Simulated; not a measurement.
# As2Se: from a guess to a relaxed structure, part 4 of 4

Aim: relax a trial structure of As2Se and see where it ends.

DFT PBE, scalar-relativistic, plane waves, PAW. The steps go on from the part before.

## 5. Variant: ecutrho_ratio 9, lower_state_search off

input.yaml

```yaml
crystal:
  lattice:
    - [5.5740872624, 0.0, 0.0]
    - [0.0, 5.5740872624, 0.0]
    - [0.0, 0.0, 5.0529458664]
  atoms:
    - { symbol: As, position: [0.3481938965, 0.3481938965, 0.0] }
    - { symbol: As, position: [0.1518061035, 0.8481938965, 0.5] }
    - { symbol: As, position: [0.6518061035, 0.6518061035, 0.0] }
    - { symbol: As, position: [0.8481938965, 0.1518061035, 0.5] }
    - { symbol: Se, position: [0.0, 0.0, 0.0] }
    - { symbol: Se, position: [0.5, 0.5, 0.5] }
basis:
  ecutwfc: 420
  ecutrho_ratio: 9
kpoints:
  mp_grid: { grid: [6, 6, 8] }
hamiltonian:
  xc: pbe
scf:
  occupations: { method: gaussian, width: 0.1 }
  lower_state_search: "off"
output:
  forces: true
  eigenvalues: true
  stress: true
```

Started as:

```bash
$ dft run input.yaml --threads 1 --pin off --max-ram 2560MiB --backend cpu --events-out ev --progress --plain --runs-dir out
```

Log, cut to the lines that bear on the results:

```text
Warning: RAYON_NUM_THREADS=1 ignored (pool sized by the plan → 1); use --threads N
[...]
Pseudopotentials: kind: paw
Pseudopotential: As, paw, valence charge 15, recommended cutoff 420 eV (normal), As.paw
Pseudopotential: Se, paw, valence charge 16, recommended cutoff 420 eV (normal), Se.paw
Functional definition: PBE
[...]
Crystal: 6 atoms, lattice volume = 156.997 Å³
[...]
  atom   3  As    -0.00101334    -0.00101334     0.00000000
  atom   4  As     0.00101334    -0.00101334     0.00000000
  atom   5  Se     0.00000000     0.00000000     0.00000000
  atom   6  Se     0.00000000     0.00000000     0.00000000
[...]
--- Stress (GPa, compression-positive) ---
       -0.002402       0.000000       0.000000
        0.000000      -0.002402       0.000000
        0.000000       0.000000       0.048390
  P = ⅓ Tr σ = 0.0145 GPa (0.145 kbar)
--- Band table (eV; the first three rows and the last of 50) ---
[...]
```

It took 41 s on 1 thread of Intel Xeon at 2.50GHz (Skylake/Cascade Lake), shared host; peak memory 0.74 GiB.

| run | ending | energy change | pressure (GPa) | gap (eV) | force (eV/Å) | cycles | time |
| --- | --- | --- | --- | --- | --- | --- | --- |
| step 4 | converged | 0 | 0.0 | 0.00 | 0.00 | - | 8.9 min |
| variant | converged | 0.0 meV/atom | 0.0 | 0.00 | 0.00 | 6 | 41 s |

Changing the numerical grids and search for lower states leaves the energy as it was (0.0 meV/atom).

## 6. Relaxing again on a mesh for the new cell

input.yaml

```yaml
crystal:
  lattice:
    - [5.5740872624, 0.0, 0.0]
    - [0.0, 5.5740872624, 0.0]
    - [0.0, 0.0, 5.0529458664]
  atoms:
    - { symbol: As, position: [0.3481938965, 0.3481938965, 0.0] }
    - { symbol: As, position: [0.1518061035, 0.8481938965, 0.5] }
    - { symbol: As, position: [0.6518061035, 0.6518061035, 0.0] }
    - { symbol: As, position: [0.8481938965, 0.1518061035, 0.5] }
    - { symbol: Se, position: [0.0, 0.0, 0.0] }
    - { symbol: Se, position: [0.5, 0.5, 0.5] }
basis:
  ecutwfc: 420
kpoints:
  mp_grid: { grid: [8, 8, 8] }
hamiltonian:
  xc: pbe
scf:
  occupations: { method: gaussian, width: 0.1 }
output:
  forces: true
  stress: true
  eigenvalues: true
relax:
  adjacent_minimum: "off"
  f_tol: 0.01
  max_steps: 80
  cell: { stress_tol: 0.05 }
```

Started as:

```bash
$ dft run input.yaml --threads 1 --pin off --max-ram 2560MiB --backend cpu --events-out ev --progress --plain --runs-dir out
```

Log:

```text
Warning: RAYON_NUM_THREADS=1 ignored (pool sized by the plan → 1); use --threads N
[... 9 set-up lines as earlier in the session ...]
Crystal: 6 atoms, lattice volume = 156.997 Å³
Basis set: ecut = 420 eV, 3101 PW (Γ), exchange–correlation on 80×80×72 points (8 copies of the dense FFT grid, shifted against one another)
Bands: 56, of which v1, the nominal top of the filled ones, is band 46 counted from 1 (45 counted from 0)
[... 2 set-up lines as earlier in the session ...]
k-points: 75 of 512
[... 8 set-up lines as earlier in the session ...]
SCF iter   1: F=—  HF=-30358.920181 eV  |F-HF|=—  |Δ(HF+E_count)|=         —  Δρ=2.75e-3  dr2=1.00e-2  ethr=1.77e-3  ⟨swp⟩=5.8  Hψ=15145  notcnv=0  defer=14
preconditioner: auto → LDOS  [metal: Δε(μ)=0.015 eV  Ē_g=9.214 eV  σ=0.100 eV  W_gap=0.08  n_scr=32 (ndim 8)  ℏωp=16.8 eV  f_vac=0.045  D(μ)=3.74/eV (n_scr^D=26)  β→1.0]
SCF iter   2: F=—  HF=-30358.919007 eV  |F-HF|=—  |Δ(HF+E_count)|=   1.17e-3  Δρ=8.37e-4  dr2=1.09e-3  ethr=1.09e-5  ⟨swp⟩=2.0  Hψ=6102  notcnv=0  defer=23
SCF iter   3: F=—  HF=-30358.918868 eV  |F-HF|=—  |Δ(HF+E_count)|=   1.39e-4  Δρ=1.37e-4  dr2=2.84e-5  ethr=1.18e-6  ⟨swp⟩=2.0  Hψ=5180  notcnv=0  defer=23
SCF iter   4: F=—  HF=-30358.918914 eV  |F-HF|=—  |Δ(HF+E_count)|=   4.58e-5  Δρ=4.64e-5  dr2=5.41e-6  ethr=3.08e-8  ⟨swp⟩=2.0  Hψ=7442  notcnv=0  defer=23
SCF iter   5: F=—  HF=-30358.918912 eV  |F-HF|=—  |Δ(HF+E_count)|=   1.81e-6  Δρ=1.17e-5  dr2=2.65e-7  ethr=5.88e-9  ⟨swp⟩=2.0  Hψ=7440  notcnv=0  defer=23
SCF iter   6: F=-30358.918912 eV  HF=-30358.918913 eV  |F-HF|=1.20e-8  |Δ(HF+E_count)|=   1.77e-7  Δρ=3.13e-6  dr2=2.58e-8  ethr=1.09e-10  ⟨swp⟩=8.2  Hψ=17999  notcnv=0
SCF 1 converged in 6 iterations: F = -30358.918912 eV  dr2 = 2.58e-8
relax step   1: F+E_penalty+E_count = -30358.91891249 eV  Δ(F+E_penalty+E_count) = +0.000e0 eV  max|allowed force component| = 3.830e-2 eV/Å  Δτ_max = 0.0000 Å  P = +0.368 GPa  Ω = 156.997 Å³  (6 SCF iters, dr2 threshold 1.00e-7 eV, accepted)
Crystal: 6 atoms, lattice volume = 159.654 Å³
Basis set: ecut = 420 eV, 3133 PW (Γ), exchange–correlation on 80×80×72 points (8 copies of the dense FFT grid, shifted against one another)
[... 2 set-up lines as earlier in the session ...]
iter 1 solved again at ethr=1.90e-6 eV; its pass at ethr=3.10e-3 eV (dr2=1.75e-3 eV) is discarded
SCF iter   1: F=—  HF=-30358.940686 eV  |F-HF|=—  |Δ(HF+E_count)|=         —  Δρ=1.02e-3  dr2=1.72e-3  ethr=1.90e-6  ⟨swp⟩=2.9  Hψ=21392  notcnv=0
preconditioner: auto → LDOS  [metal: Δε(μ)=0.016 eV  Ē_g=9.165 eV  σ=0.100 eV  W_gap=0.09  n_scr=38 (ndim 8)  ℏωp=16.6 eV  f_vac=0.057  D(μ)=3.66/eV (n_scr^D=26)  β→1.0]
SCF iter   2: F=—  HF=-30358.940442 eV  |F-HF|=—  |Δ(HF+E_count)|=   2.44e-4  Δρ=2.83e-4  dr2=1.88e-4  ethr=1.87e-6  ⟨swp⟩=2.0  Hψ=5423  notcnv=0
SCF iter   3: F=—  HF=-30358.940436 eV  |F-HF|=—  |Δ(HF+E_count)|=   6.13e-6  Δρ=1.14e-4  dr2=3.35e-5  ethr=2.04e-7  ⟨swp⟩=3.0  Hψ=7890  notcnv=0
SCF iter   4: F=—  HF=-30358.940427 eV  |F-HF|=—  |Δ(HF+E_count)|=   8.64e-6  Δρ=3.35e-5  dr2=2.83e-6  ethr=3.65e-8  ⟨swp⟩=2.0  Hψ=5052  notcnv=0
SCF iter   5: F=-30358.940427 eV  HF=-30358.940427 eV  |F-HF|=6.76e-8  |Δ(HF+E_count)|=   6.61e-7  Δρ=5.62e-6  dr2=7.70e-8  ethr=6.52e-10  ⟨swp⟩=6.8  Hψ=17929  notcnv=0
SCF 2 converged in 5 iterations: F = -30358.940427 eV  dr2 = 7.70e-8
relax step   2: F+E_penalty+E_count = -30358.94042660 eV  Δ(F+E_penalty+E_count) = -2.151e-2 eV  max|allowed force component| = 1.930e-2 eV/Å  Δτ_max = 0.0131 Å  P = +0.127 GPa  Ω = 159.654 Å³  energy of the carried Pulay correction = -2.428e-4 eV  (5 SCF iters, dr2 threshold 6.00e-7 eV, accepted)
Crystal: 6 atoms, lattice volume = 161.020 Å³
iter 1 solved again at ethr=4.92e-7 eV; its pass at ethr=3.10e-3 eV (dr2=4.52e-4 eV) is discarded
SCF iter   1: F=—  HF=-30358.941911 eV  |F-HF|=—  |Δ(HF+E_count)|=         —  Δρ=4.24e-4  dr2=4.57e-4  ethr=4.92e-7  ⟨swp⟩=3.4  Hψ=20704  notcnv=0
preconditioner: auto → LDOS  [metal: Δε(μ)=0.006 eV  Ē_g=9.139 eV  σ=0.100 eV  W_gap=0.03  n_scr=38 (ndim 8)  ℏωp=16.6 eV  f_vac=0.062  D(μ)=3.66/eV (n_scr^D=26)  β→1.0]
SCF iter   2: F=—  HF=-30358.941828 eV  |F-HF|=—  |Δ(HF+E_count)|=   8.25e-5  Δρ=8.93e-5  dr2=1.18e-5  ethr=4.92e-7  ⟨swp⟩=2.0  Hψ=5259  notcnv=0
SCF iter   3: F=—  HF=-30358.941852 eV  |F-HF|=—  |Δ(HF+E_count)|=   2.43e-5  Δρ=3.12e-5  dr2=2.65e-6  ethr=1.28e-8  ⟨swp⟩=2.0  Hψ=7681  notcnv=0
SCF iter   4: F=—  HF=-30358.941852 eV  |F-HF|=—  |Δ(HF+E_count)|=   7.16e-7  Δρ=1.24e-5  dr2=3.19e-7  ethr=2.88e-9  ⟨swp⟩=2.0  Hψ=7649  notcnv=0
SCF iter   5: F=-30358.941852 eV  HF=-30358.941852 eV  |F-HF|=2.51e-8  |Δ(HF+E_count)|=   6.23e-8  Δρ=3.47e-6  dr2=3.08e-8  ethr=1.43e-10  ⟨swp⟩=4.5  Hψ=15621  notcnv=0
SCF 3 converged in 5 iterations: F = -30358.941852 eV  dr2 = 3.08e-8
relax step   3: F+E_penalty+E_count = -30358.94185153 eV  Δ(F+E_penalty+E_count) = -1.425e-3 eV  max|allowed force component| = 1.897e-2 eV/Å  Δτ_max = 0.0059 Å  P = -0.035 GPa  Ω = 161.020 Å³  energy of the carried Pulay correction = -3.661e-4 eV  (5 SCF iters, dr2 threshold 1.31e-7 eV, accepted)
Crystal: 6 atoms, lattice volume = 161.132 Å³
Basis set: ecut = 420 eV, 3141 PW (Γ), exchange–correlation on 80×80×72 points (8 copies of the dense FFT grid, shifted against one another)
iter 1 solved again at ethr=4.47e-8 eV; its pass at ethr=3.10e-3 eV (dr2=4.11e-5 eV) is discarded
SCF iter   1: F=—  HF=-30358.941959 eV  |F-HF|=—  |Δ(HF+E_count)|=         —  Δρ=1.35e-4  dr2=4.36e-5  ethr=4.47e-8  ⟨swp⟩=2.0  Hψ=17077  notcnv=0
preconditioner: auto → LDOS  [metal: Δε(μ)=0.011 eV  Ē_g=9.139 eV  σ=0.100 eV  W_gap=0.06  n_scr=38 (ndim 8)  ℏωp=16.5 eV  f_vac=0.062  D(μ)=3.66/eV (n_scr^D=26)  β→1.0]
SCF iter   2: F=—  HF=-30358.941974 eV  |F-HF|=—  |Δ(HF+E_count)|=   1.48e-5  Δρ=6.07e-5  dr2=7.27e-6  ethr=4.47e-8  ⟨swp⟩=2.0  Hψ=5402  notcnv=0
SCF iter   3: F=—  HF=-30358.941971 eV  |F-HF|=—  |Δ(HF+E_count)|=   2.90e-6  Δρ=1.41e-5  dr2=6.47e-7  ethr=7.90e-9  ⟨swp⟩=3.0  Hψ=7930  notcnv=0
SCF iter   4: F=—  HF=-30358.941971 eV  |F-HF|=—  |Δ(HF+E_count)|=   1.53e-7  Δρ=3.01e-6  dr2=2.79e-8  ethr=7.04e-10  ⟨swp⟩=3.0  Hψ=7777  notcnv=0
SCF iter   5: F=-30358.941971 eV  HF=-30358.941971 eV  |F-HF|=1.39e-9  |Δ(HF+E_count)|=   5.42e-9  Δρ=8.60e-7  dr2=1.79e-9  ethr=2.44e-11  ⟨swp⟩=4.0  Hψ=14960  notcnv=0
SCF 4 converged in 5 iterations: F = -30358.941971 eV  dr2 = 1.79e-9
relax step   4: F+E_penalty+E_count = -30358.94197086 eV  Δ(F+E_penalty+E_count) = -1.193e-4 eV  max|allowed force component| = 7.069e-3 eV/Å  Δτ_max = 0.0021 Å  P = +0.009 GPa  Ω = 161.132 Å³  energy of the carried Pulay correction = -3.761e-4 eV  (5 SCF iters, dr2 threshold 2.25e-8 eV, accepted)
Crystal: 6 atoms, lattice volume = 161.418 Å³
iter 1 solved again at ethr=1.68e-7 eV; its pass at ethr=3.10e-3 eV (dr2=1.55e-4 eV) is discarded
SCF iter   1: F=—  HF=-30358.942060 eV  |F-HF|=—  |Δ(HF+E_count)|=         —  Δρ=2.28e-4  dr2=1.54e-4  ethr=1.68e-7  ⟨swp⟩=2.0  Hψ=17279  notcnv=0
preconditioner: auto → LDOS  [metal: Δε(μ)=0.015 eV  Ē_g=9.136 eV  σ=0.100 eV  W_gap=0.08  n_scr=38 (ndim 8)  ℏωp=16.5 eV  f_vac=0.063  D(μ)=3.66/eV (n_scr^D=26)  β→1.0]
SCF iter   2: F=—  HF=-30358.942028 eV  |F-HF|=—  |Δ(HF+E_count)|=   3.18e-5  Δρ=1.09e-4  dr2=2.50e-5  ethr=1.68e-7  ⟨swp⟩=2.0  Hψ=5346  notcnv=0
SCF iter   3: F=—  HF=-30358.942043 eV  |F-HF|=—  |Δ(HF+E_count)|=   1.55e-5  Δρ=2.25e-5  dr2=1.75e-6  ethr=2.71e-8  ⟨swp⟩=2.0  Hψ=5346  notcnv=0
SCF iter   4: F=—  HF=-30358.942043 eV  |F-HF|=—  |Δ(HF+E_count)|=   5.63e-7  Δρ=4.39e-6  dr2=5.22e-8  ethr=1.91e-9  ⟨swp⟩=2.0  Hψ=7330  notcnv=0
SCF iter   5: F=-30358.942043 eV  HF=-30358.942043 eV  |F-HF|=5.24e-9  |Δ(HF+E_count)|=   1.14e-8  Δρ=1.50e-6  dr2=5.81e-9  ethr=1.02e-11  ⟨swp⟩=5.0  Hψ=17846  notcnv=0
SCF 5 converged in 5 iterations: F = -30358.942043 eV  dr2 = 5.81e-9
relax step   5: F+E_penalty+E_count = -30358.94204290 eV  Δ(F+E_penalty+E_count) = -7.204e-5 eV  max|allowed force component| = 5.015e-4 eV/Å  Δτ_max = 0.0024 Å  P = +0.008 GPa  Ω = 161.418 Å³  energy of the carried Pulay correction = -4.018e-4 eV  (5 SCF iters, dr2 threshold 9.38e-9 eV, accepted)
[... 1 set-up line as earlier in the session ...]
iter 1 solved again at ethr=2.30e-8 eV; its pass at ethr=3.10e-3 eV (dr2=2.11e-5 eV) is discarded
SCF iter   1: F=—  HF=-30358.938400 eV  |F-HF|=—  |Δ(HF+E_count)|=         —  Δρ=3.39e-4  dr2=4.77e-6  ethr=2.30e-8  ⟨swp⟩=3.0  Hψ=26699  notcnv=0
preconditioner: auto → LDOS  [metal: Δε(μ)=0.013 eV  Ē_g=9.135 eV  σ=0.100 eV  W_gap=0.07  n_scr=38 (ndim 8)  ℏωp=16.5 eV  f_vac=0.063  D(μ)=3.66/eV (n_scr^D=26)  β→1.0]
SCF iter   2: F=—  HF=-30358.942466 eV  |F-HF|=—  |Δ(HF+E_count)|=   4.07e-3  Δρ=1.23e-5  dr2=5.44e-7  ethr=5.19e-9  ⟨swp⟩=2.1  Hψ=6957  notcnv=0
SCF iter   3: F=—  HF=-30358.942466 eV  |F-HF|=—  |Δ(HF+E_count)|=   4.49e-7  Δρ=6.26e-6  dr2=6.90e-8  ethr=5.91e-10  ⟨swp⟩=2.0  Hψ=6933  notcnv=0
SCF iter   4: F=—  HF=-30358.942466 eV  |F-HF|=—  |Δ(HF+E_count)|=   3.44e-7  Δρ=2.17e-6  dr2=1.13e-8  ethr=7.50e-11  ⟨swp⟩=2.0  Hψ=6933  notcnv=0
SCF iter   5: F=—  HF=-30358.942466 eV  |F-HF|=—  |Δ(HF+E_count)|=   2.75e-8  Δρ=8.32e-7  dr2=3.22e-9  ethr=1.23e-11  ⟨swp⟩=2.0  Hψ=6904  notcnv=0
SCF iter   6: F=—  HF=-30358.942466 eV  |F-HF|=—  |Δ(HF+E_count)|=  3.93e-10  Δρ=2.23e-7  dr2=1.18e-10  ethr=3.50e-12  ⟨swp⟩=2.0  Hψ=5280  notcnv=0
SCF iter   7: F=-30358.942466 eV  HF=-30358.942466 eV  |F-HF|=7.28e-12  |Δ(HF+E_count)|=  1.46e-11  Δρ=4.33e-8  dr2=4.61e-12  ethr=1.00e-12  ⟨swp⟩=4.1  Hψ=14620  notcnv=0
SCF 6 converged in 7 iterations: F = -30358.942466 eV  dr2 = 4.61e-12
relax step   6: F+E_penalty+E_count = -30358.94246607 eV  Δ(F+E_penalty+E_count) = -4.232e-4 eV  max|allowed force component| = 5.186e-4 eV/Å  Δτ_max = 0.0000 Å  P = +0.010 GPa  Ω = 161.418 Å³  stress off target by 4.18e-2 GPa  SCF on the basis re-selected at this cell (its energy is not comparable with the rows above)  (7 SCF iters)
basis re-selected at this cell: Δ(F+E_penalty+E_count) = -4.232e-4 eV, ΔP = +0.002 GPa vs the last step (what re-selecting the basis moved, of the pressure what is left beyond the Pulay correction that the steps carried, after the strain that the cell walked since its last selection, with what the two solves' SCF thresholds leave and, on support functions, any second-order correction that the steps lacked; it is no measure of the basis error at this ecutwfc). This SCF's stress stands 4.18e-2 GPa from its target on what of the cell is left free (relax.cell.stress_tol is 5.00e-2 GPa) and its largest allowed force component is 5.19e-4 eV/Å (relax.f_tol is 1.00e-2 eV/Å): within both
SCF converged after 7 iterations
Free energy (F): -30358.942466 eV
Harris-Foulkes:  -30358.942466 eV  (|F-HF|=7.28e-12)
Internal energy: -30358.924131 eV  (E = F + TS)
E sigma→0 (E₀):  -30358.933299 eV
Entropy (-TS):   -0.018335 eV (-3.056 meV/atom)
Fermi energy:    7.308424 eV
--- Per-component energies (eV) ---
  E_band       = -1923.917399
  E_kinetic    = 638.274544
  E_local      = -13049.354329  (includes V_loc(G=0)·N_el)
  E_nonlocal   = -3872.504365
  E_hartree    = 6748.328909
  E_xc         = -520.308114
  E_vxc        = -506.202541  (∫ρ·V_xc dr)
  E_paw        = -11160.767802  (= ΣΔE_a)
  E_vpaw       = 1369.212482  (= ΣTr[D̂ρ^β])
  E_aug_tail   = -0.001139  (compensation charges beyond the density's cutoff)
  E_ewald      = -9142.591835
  E_smearing   = -0.018335  (= −TS)
  E_closure    = 0.000000  (closes the sum)
  Σ components = -30358.942466   (vs F -30358.942466, Δ=0.00e0)
--- Forces (eV/Å), atoms counted from 1 ---
  atom   1  As     0.00051855     0.00051855     0.00000000
  atom   2  As    -0.00051855     0.00051855     0.00000000
  atom   3  As    -0.00051855    -0.00051855     0.00000000
  atom   4  As     0.00051855    -0.00051855     0.00000000
  atom   5  Se     0.00000000    -0.00000000     0.00000000
  atom   6  Se     0.00000000     0.00000000     0.00000000
  max |Σ_I F_I| component: 8.67e-19 eV/Å
--- Stress (GPa, compression-positive) ---
       -0.005653       0.000000       0.000000
        0.000000      -0.005653       0.000000
        0.000000       0.000000       0.041847
  P = ⅓ Tr σ = 0.0102 GPa (0.102 kbar)
--- Band table (eV; the first three rows and the last of 75) ---
  k-point 0: bands = ["-41.1466", "-41.1466", "-41.1363", "-41.1363", "-41.1061", "-41.1061", "-41.0616", "-41.0616", "-41.0586", "-41.0585", "-28.6897", "-28.6888", "-28.6519", "-28.6502", "-28.6106", "-28.6106", "-28.6032", "-28.6032", "-28.5993", "-28.5993", "-28.5983", "-28.5969", "-28.5929", "-28.5927", "-28.5907", "-28.5907", "-28.5411", "-28.5409", "-28.5193", "-28.5193", "-7.5216", "-6.4626", "-3.6441", "-2.5303", "-2.0364", "-2.0364", "1.2308", "2.3699", "3.8871", "3.8871", "4.4346", "4.8716", "5.4922", "5.5560", "5.5560", "7.0354", "7.0354", "7.2396", "7.2396", "8.5120", "10.8735", "11.2050", "12.5966", "13.2203", "13.7708", "13.7708"]
  k-point 1: bands = ["-41.1466", "-41.1466", "-41.1363", "-41.1363", "-41.1061", "-41.1061", "-41.0616", "-41.0616", "-41.0586", "-41.0585", "-28.6897", "-28.6888", "-28.6518", "-28.6502", "-28.6106", "-28.6106", "-28.6032", "-28.6032", "-28.5993", "-28.5993", "-28.5982", "-28.5970", "-28.5929", "-28.5927", "-28.5907", "-28.5907", "-28.5411", "-28.5409", "-28.5193", "-28.5193", "-7.4440", "-6.3994", "-3.9101", "-2.8179", "-2.0105", "-2.0105", "1.6424", "2.7650", "3.9458", "3.9458", "4.5119", "4.9070", "5.0177", "5.0177", "5.5690", "7.0319", "7.0319", "7.7657", "7.7657", "8.3169", "10.2665", "10.7107", "12.9081", "13.4864", "13.7662", "13.7662"]
  k-point 2: bands = ["-41.1466", "-41.1466", "-41.1363", "-41.1363", "-41.1061", "-41.1061", "-41.0616", "-41.0616", "-41.0586", "-41.0585", "-28.6896", "-28.6889", "-28.6516", "-28.6504", "-28.6105", "-28.6105", "-28.6031", "-28.6031", "-28.5994", "-28.5994", "-28.5981", "-28.5971", "-28.5928", "-28.5927", "-28.5907", "-28.5907", "-28.5411", "-28.5409", "-28.5193", "-28.5193", "-7.2157", "-6.2387", "-4.4705", "-3.4611", "-1.9454", "-1.9454", "2.6260", "3.5963", "4.0132", "4.0132", "4.4047", "4.4047", "4.8545", "5.0307", "5.7966", "6.5658", "6.5658", "7.8322", "8.9810", "8.9810", "9.1181", "9.7718", "12.8272", "13.1828", "13.7641", "13.7641"]
  k-point 74: bands = ["-41.1466", "-41.1466", "-41.1363", "-41.1363", "-41.1061", "-41.1061", "-41.0616", "-41.0616", "-41.0585", "-41.0585", "-28.6892", "-28.6892", "-28.6510", "-28.6510", "-28.6105", "-28.6105", "-28.6031", "-28.6031", "-28.5995", "-28.5995", "-28.5976", "-28.5976", "-28.5926", "-28.5926", "-28.5907", "-28.5907", "-28.5409", "-28.5409", "-28.5194", "-28.5194", "-6.2832", "-6.2832", "-4.8272", "-4.8272", "-2.0816", "-2.0816", "2.7379", "2.7379", "4.4069", "4.4069", "4.8887", "4.8887", "6.1718", "6.1718", "6.5816", "6.5816", "7.2372", "7.2372", "8.4373", "8.4373", "10.3487", "10.3487", "13.0800", "13.0800", "13.5068", "13.5068"]
--- Relaxed structure (5 steps of the walk, 5 accepted, 1 SCFs on fresh bases) ---
  F+E_penalty+E_count = -30358.94246607 eV   max|allowed force component| = 5.186e-4 eV/Å   (the final SCF, on the basis selected at the relaxed cell)
  cell:  # Å, volume = 161.4184 Å³
    - [5.6795979545270905, 3.979973562465127e-34, 0.0]
    - [3.979973562465127e-34, 5.6795979545270905, 0.0]
    - [0.0, 0.0, 5.004006406682527]
  atoms:
    - { symbol: As, position: [0.3511793448460943, 0.3511793448460943, 0.0] }
    - { symbol: As, position: [0.1488206551539057, 0.8511793448460944, 0.49999999999999994] }
    - { symbol: As, position: [0.6488206551539056, 0.6488206551539056, 0.0] }
    - { symbol: As, position: [0.8511793448460944, 0.1488206551539057, 0.49999999999999994] }
    - { symbol: Se, position: [6.483585691233404e-20, 1.4912247089836936e-19, 0.0] }
    - { symbol: Se, position: [0.5, 0.5, 0.49999999999999994] }
```

Wall time 7.4 min (1 thread of Intel Xeon at 2.50GHz (Skylake/Cascade Lake), shared host); peak memory 0.77 GiB.

The steps of the relaxation:

```csv
step,energy from step 1 (eV/cell),largest force component (eV/Å),pressure (GPa),volume (Å³)
1,0.0000,0.0383,0.37,157.00
2,-0.0215,0.0193,0.13,159.65
3,-0.0229,0.0190,-0.03,161.02
4,-0.0231,0.0071,0.01,161.13
5,-0.0231,0.0005,0.01,161.42
6,-0.0236,0.0005,0.01,161.42
```

Step 1 is the start. Step 6 repeats the geometry before it on a plane-wave basis chosen anew for that cell, so its energy need not be comparable with the rows above.

|  | before | after | change |
| --- | --- | --- | --- |
| a (Å) | 5.574 | 5.680 | +1.9 % |
| b (Å) | 5.574 | 5.680 | +1.9 % |
| c (Å) | 5.053 | 5.004 | -1.0 % |
| volume (Å³/atom) | 26.17 | 26.90 | +2.8 % |
| shortest distance (Å) | 2.393 | 2.391 | -0.1 % |
| space group (0.01 Å) | P4_2/mnm | P4_2/mnm | same |

The run keeps the 16 symmetry operations of the start, so it could not have lowered the symmetry.

## 7. Outcome

This closing draws on all 4 parts. Changes of volume or cell count from the first structure of part 1.

```
                              quantity                                                                      value
symmetry at the end (tolerance 0.05 Å)                                             space group P4_2/mnm (No. 136)
                     conventional cell  a = 5.680 Å, b = 5.680 Å, c = 5.004 Å, α = 90.00°, β = 90.00°, γ = 90.00°
                                volume                                                              26.90 Å³/atom
              energy over the elements                                                              +0.63 eV/atom
                       gap on the mesh                                                               none (metal)
```

The space group P4_2/mnm (No. 136) is kept, and the volume per atom grows by 31.2 % from the first guess. The formation energy is positive, so the separate elements lie lower. No finished test with a distortion of lower symmetry is shown, so the end may be a saddle point.
